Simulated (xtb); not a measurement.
# One shape, several levels: triplet BAsN2H6

Aim: a comparison of 3 runs (GFN2-xTB, GFN0-xTB, GFN1-xTB) of triplet BAsN2H6. 

Program for the calculation: xtb 6.7.1.

8 further runs of the same task are left out: 8 set aside as unsound or not needed.

## (1) The system as given

BAsN2H6 has 10 atoms, charge 0, and is taken as a triplet. As SMILES of the parent species, `NB(N)[AsH2]`. Geometry: a GFN2-xTB relaxation, a rough one for these elements and not checked as a minimum. That shape belongs to the parent species and isn't relaxed for this state.

Bond lengths: N1–B2 1.402 Å, B2–N3 1.404 Å, B2–As4 2.040 Å, N1–H5 1.007 Å, N1–H6 1.005 Å, N3–H7 1.006 Å, N3–H8 1.005 Å, As4–H9 1.508 Å, As4–H10 1.509 Å. Some angles: N1–B2–N3 118.9°, N1–B2–As4 121.3°, N3–B2–As4 119.7°, B2–N1–H5 123.9°, B2–N1–H6 123.1°, B2–N3–H7 123.8°, B2–N3–H8 123.2°, B2–As4–H9 93.4°, B2–As4–H10 94.5°, H5–N1–H6 113.0°.

## (2) Energy and forces at GFN2-xTB (run 1)

File mol.xyz:

```xyz
10

N     -1.321090     0.001590    -0.418350
B     -0.027470    -0.204960     0.081170
N      0.668620    -1.365630    -0.293910
As     0.835570     1.120420     1.369750
H     -1.789710    -0.634280    -1.042270
H     -1.875230     0.808290    -0.190410
H      0.301350    -2.059790    -0.923050
H      1.594160    -1.582480     0.032390
H      1.753580     1.685270     0.315100
H     -0.139780     2.231590     1.069560
```

Started as:

```
$ xtb mol.xyz --json -u 2 --grad -P 1 | tee xtb.out
```

Output:

```text
* xtb version 6.7.1
[...]
          :  # basis functions                  28          :
[...]
          :  # electrons                        24          :
[...]
          :  Hamiltonian                  GFN2-xTB          :
[...]
          :  net charge                          0          :
          :  unpaired electrons                  2          :
[...]
   *** convergence criteria satisfied after 24 iterations ***
[...]
         ::                     SUMMARY                     ::
         :::::::::::::::::::::::::::::::::::::::::::::::::::::
         :: total energy             -12.336400568544 Eh    ::
         :: gradient norm              0.094333450376 Eh/a0 ::
         :: HOMO-LUMO gap              0.548216734065 eV    ::
         ::.................................................::
         :: SCC energy               -12.468629550034 Eh    ::
         :: -> isotropic ES            0.052703230915 Eh    ::
         :: -> anisotropic ES          0.003101790093 Eh    ::
         :: -> anisotropic XC          0.004628990002 Eh    ::
         :: -> dispersion             -0.005233781637 Eh    ::
         :: repulsion energy           0.132228981490 Eh    ::
         :: add. restraining           0.000000000000 Eh    ::
         :: total charge               0.000000000000 e     ::
         :::::::::::::::::::::::::::::::::::::::::::::::::::::
[...]
        13        1.0000           -0.1610398              -4.3821 (HOMO)
        14        0.0000           -0.1408932              -3.8339 (LUMO)
[...]
          | TOTAL ENERGY              -12.336400568544 Eh   |
          | GRADIENT NORM               0.094333450376 Eh/α |
          | HOMO-LUMO GAP               0.548216734065 eV   |
           -------------------------------------------------
[...]
```

Standard error:

```text
normal termination of xtb
```

It took 0.047 s on 1 thread of Intel Xeon Platinum 8488C (Sapphire Rapids), shared host.

## (3) Energy and forces at GFN0-xTB (run 2)

File mol.xyz:

```xyz
10
start
N     -1.32109     0.00159    -0.41835
B     -0.02747    -0.20496     0.08117
N      0.66862    -1.36563    -0.29391
As     0.83557     1.12042     1.36975
H     -1.78971    -0.63428    -1.04227
H     -1.87523     0.80829    -0.19041
H      0.30135    -2.05979    -0.92305
H      1.59416    -1.58248     0.03239
H      1.75358     1.68527     0.31510
H     -0.13978     2.23159     1.06956
```

Started as:

```
$ xtb mol.xyz --json --gfn 0 --grad --uhf 2 > run.log
```

Output:

```text
* xtb version 6.7.1
[...]
          :  # basis functions                  34          :
[...]
          :  # electrons                        24          :
[...]
 Zeroth order Hamiltonian       ...        0 min,  0.000 sec ( 12.705%)
[...]
         ::                     SUMMARY                     ::
         :::::::::::::::::::::::::::::::::::::::::::::::::::::
         :: total energy             -12.883586418333 Eh    ::
         :: gradient norm              0.115342789820 Eh/a0 ::
         :: HOMO-LUMO gap              0.570367007030 eV    ::
         ::.................................................::
         :: H0 energy                -12.897337971815 Eh    ::
         :: repulsion energy           0.150528052432 Eh    ::
         :: electrostat energy        -0.116804772800 Eh    ::
         :: -> Gsolv                   0.000000000000 Eh    ::
         ::    -> Gsasa                0.000000000000 Eh    ::
         ::    -> Gshift               0.000000000000 Eh    ::
         :: dispersion energy         -0.002295478742 Eh    ::
         :: short-range corr.         -0.017676247408 Eh    ::
         :: add. restraining           0.000000000000 Eh    ::
         :: total charge               0.000000000000 e     ::
         :::::::::::::::::::::::::::::::::::::::::::::::::::::
[...]
        13        1.0000           -0.2359743              -6.4212 (HOMO)
        14        0.0000           -0.2150137              -5.8508 (LUMO)
[...]
          | TOTAL ENERGY              -12.883586418333 Eh   |
          | GRADIENT NORM               0.115342789820 Eh/α |
          | HOMO-LUMO GAP               0.570367007030 eV   |
           -------------------------------------------------
[...]
```

Standard error:

```text
normal termination of xtb
```

Wall time 0.048 s (1 thread of Intel Xeon Platinum 8488C (Sapphire Rapids), shared host).

## (4) Energy and gradient at GFN1-xTB (run 3)

File coord:

```
$coord angs
    -1.3210900     0.0015900    -0.4183500  N
    -0.0274700    -0.2049600     0.0811700  B
     0.6686200    -1.3656300    -0.2939100  N
     0.8355700     1.1204200     1.3697500  As
    -1.7897100    -0.6342800    -1.0422700  H
    -1.8752300     0.8082900    -0.1904100  H
     0.3013500    -2.0597900    -0.9230500  H
     1.5941600    -1.5824800     0.0323900  H
     1.7535800     1.6852700     0.3151000  H
    -0.1397800     2.2315900     1.0695600  H
$end
```

Started as:

```
$ xtb coord --grad --chrg 0 -u 2 --gfn 1 --json > run.log
```

Output:

```text
* xtb version 6.7.1
[...]
          :  # basis functions                  34          :
[...]
          :  # electrons                        24          :
[...]
          :  Hamiltonian                  GFN1-xTB          :
[...]
          :  net charge                          0          :
          :  unpaired electrons                  2          :
[...]
   *** convergence criteria satisfied after 22 iterations ***
[...]
         ::                     SUMMARY                     ::
         :::::::::::::::::::::::::::::::::::::::::::::::::::::
         :: total energy             -13.299507232628 Eh    ::
         :: gradient norm              0.090564803230 Eh/a0 ::
         :: HOMO-LUMO gap              0.424589733272 eV    ::
         ::.................................................::
         :: SCC energy               -13.438896042061 Eh    ::
         :: -> electrostatic           0.036208024179 Eh    ::
         :: repulsion energy           0.142554504917 Eh    ::
         :: dispersion energy         -0.003165695484 Eh    ::
         :: halogen bond corr.         0.000000000000 Eh    ::
         :: add. restraining           0.000000000000 Eh    ::
         :: total charge              -0.000000000000 e     ::
         :::::::::::::::::::::::::::::::::::::::::::::::::::::
[...]
        13        0.9997           -0.1861507              -5.0654 (HOMO)
        14        0.0003           -0.1705473              -4.6408 (LUMO)
[...]
          | TOTAL ENERGY              -13.299507232628 Eh   |
          | GRADIENT NORM               0.090564803230 Eh/α |
          | HOMO-LUMO GAP               0.424589733272 eV   |
           -------------------------------------------------
[...]
```

Standard error:

```text
normal termination of xtb
```

It took 0.048 s on 1 thread of Intel Xeon Platinum 8488C (Sapphire Rapids), shared host.

## (5) Overview of the runs

```csv
run,level,energy (Eh),dipole moment (D),HOMO energy (eV),LUMO energy (eV),wall time
1,GFN2-xTB,-12.336401,2.33,-4.38,-3.83,0.047 s
2,GFN0-xTB,-12.883586,3.13,-6.42,-5.85,0.048 s
3,GFN1-xTB,-13.299507,1.73,-5.07,-4.64,0.048 s
```

## (6) Outcome

| quantity | value |
| --- | --- |
| run 3: total energy | -13.29951 Eh |
| run 3: dipole moment | 1.73 D |
| run 3: HOMO energy (partly filled) | -5.07 eV |
| run 3: LUMO energy | -4.64 eV |
| run 3: dispersion energy | -8.31 kJ/mol |
| run 3: largest force on an atom | 2.378 eV/Å |

**Reading.** The dipole moment (its size) runs from 1.73 D (GFN1-xTB) to 3.13 D (GFN0-xTB). Force-field and semi-empirical energies have zeros of their own, so their totals don't compare. All runs together took 0.14 s, the longest 0.048 s.
